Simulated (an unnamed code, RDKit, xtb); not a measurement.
# C4H9ClGe: ranking a sample of isomers

Which of a sample of isomers of C4H9ClGe is the most stable in the gas at 298.15 K, and what are its properties? The sample is small against all isomers, and the most stable one of this formula need not be in it.

The funnel: GFN2-xTB relaxations, single points with a density functional, relaxations at B3LYP/def2-SVP, harmonic vibrations (at GFN2-xTB), and a last energy at a higher level. All values are calculated.

## Step 1: Candidates

Isomers were taken from a list of plausible structures; this is a sample, not all of them. That gives 14 candidates.

| label | SMILES | spin |
| --- | --- | --- |
| c047 | [CH3][GeH2][CH2]/C=C\Cl | singlet |
| c055 | C=[C](Cl)[GeH2][CH2]C | singlet |
| c076 | C=C[C@H](Cl)[GeH2][CH3] | singlet |
| c078 | [Cl][GeH2][CH]1CCC1 | singlet |
| c277 | C/C=[C](\C)[GeH2][Cl] | singlet |
| c307 | Cl[CH2][GeH]1[CH2]C[CH2]1 | singlet |
| c361 | C=[CH][Ge@H]([CH3])[CH2]Cl | singlet |
| c418 | CC(C)=[C](Cl)[GeH3] | singlet |
| c504 | [Cl][GeH]1[CH2]CC[CH2]1 | singlet |
| c519 | CC/[C]([GeH3])=C/Cl | singlet |
| c681 | Cl[C@@H]1CC[CH2][GeH2]1 | singlet |
| c841 | C=[C]([GeH3])CCCl | singlet |
| c866 | C=[C](C)[Ge@H]([CH3])[Cl] | singlet |
| c989 | C/C=C/[CH2][GeH2][Cl] | singlet |

Candidates are built by distance geometry, with a force field where one applies, in up to four conformers (letters a to d).

**Question.** With final energies at CCSD(T)/def2-SVP + MP2/def2-TZVPP - MP2/def2-SVP, which structure will this search put lowest in free energy, and by what margin?

| quantity | value |
| --- | --- |
| lowest structure found | [Cl][GeH]1[CH2]CC[CH2]1, singlet |
| next finalist | C=[C](C)[Ge@H]([CH3])[Cl], singlet, 6.8 kcal/mol higher in G |
| share at equilibrium, among the finalists | 100.0 % |

The search ends on `[Cl][GeH]1[CH2]CC[CH2]1`. The margin of 6.8 kcal/mol over the next finalist is beyond the usual error of the last level; it says nothing of structures that weren't ranked. GFN2-xTB, HF/STO-3G, r2SCAN-D4/def2-SVP, B3LYP/def2-SVP, HF/def2-SVP and MP2/def2-SVP already put its bonding pattern lowest among the structures in one piece. One minimum inside the window was never screened. The search is not exhaustive (a finite list of starts, one conformer a finalist), so a lower isomer can't be ruled out. Only 14 drawn patterns were tried, so whole families of isomers are missing, and the result ranks this sample alone.
